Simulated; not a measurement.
A first try at a test of scalar relativity of AlBrH2, SMILES [AlH2][Br], using the program's Python interface.

`albrh2_x2c.py`:
```python
import dft as az
import numpy as np

geometry_ang = [
    ("Al", [-0.1204, -0.101, -0.0878]),
    ("Br", [1.764, 0.559, 1.1252]),
    ("H", [-0.6407, -1.5881, -0.1929]),
    ("H", [-0.9475, 1.0699, -0.8648]),
]
geometry = az.Crystal.molecule()
for symbol, xyz in geometry_ang:
    geometry = geometry.atom(symbol, xyz)

setup = geometry.functional("PBE").forces()
sets = {"none": "cc-pVTZ", "scalar": "cc-pVTZ-DK"}
found = {kind: setup.basis(gaussian=basis).pseudopotentials(relativity=kind).run().report for kind, basis in sets.items()}
for kind, each in found.items():
    dipole = 4.803205 * np.linalg.norm(each["charge_distribution"]["dipole_moment_e_ang"])
    print(f"{kind:7s} E = {each['free_energy_ev']:.4f} eV  dipole {dipole:.3f} D  largest force component {np.abs(each['forces_ev_ang']).max():.4f} eV/A")
print(f"relativity lowers the total energy by {found['none']['free_energy_ev'] - found['scalar']['free_energy_ev']:.3f} eV")
```

Running `python albrh2_x2c.py` prints:
```text
Traceback (most recent call last):
  File "albrh2_x2c.py", line 14, in <module>
    setup = geometry.functional("PBE").forces()
            ^^^^^^^^^^^^^^^^^^^
AttributeError: 'Crystal' object has no attribute 'functional'
```

Find the fault and give the corrected script.

The fault: settings are called on the crystal, without .calculation(). Mended:

```diff
--- before
+++ after
@@ -13,3 +13,3 @@
 
-setup = geometry.functional("PBE").forces()
+setup = geometry.calculation().functional("PBE").forces()
 sets = {"none": "cc-pVTZ", "scalar": "cc-pVTZ-DK"}
```

The mended script runs so:

```console
$ python albrh2_x2c.py
none    E = -76664.0782 eV  dipole 1.141 D  largest force component 0.7564 eV/A
scalar  E = -77550.0449 eV  dipole 1.112 D  largest force component 0.7623 eV/A
relativity lowers the total energy by 885.967 eV
```

Total energies depend on the basis set; only differences at equal settings carry meaning. The geometry is a force-field or estimated start, not a minimum of this method. The basis set changes with the Hamiltonian (a set recontracted for scalar relativity), and most of the change in the total lies in the cores. Run time: 4.1 s on 1 thread of Arm Neoverse V2 (shared host), peak memory 0.19 GiB.
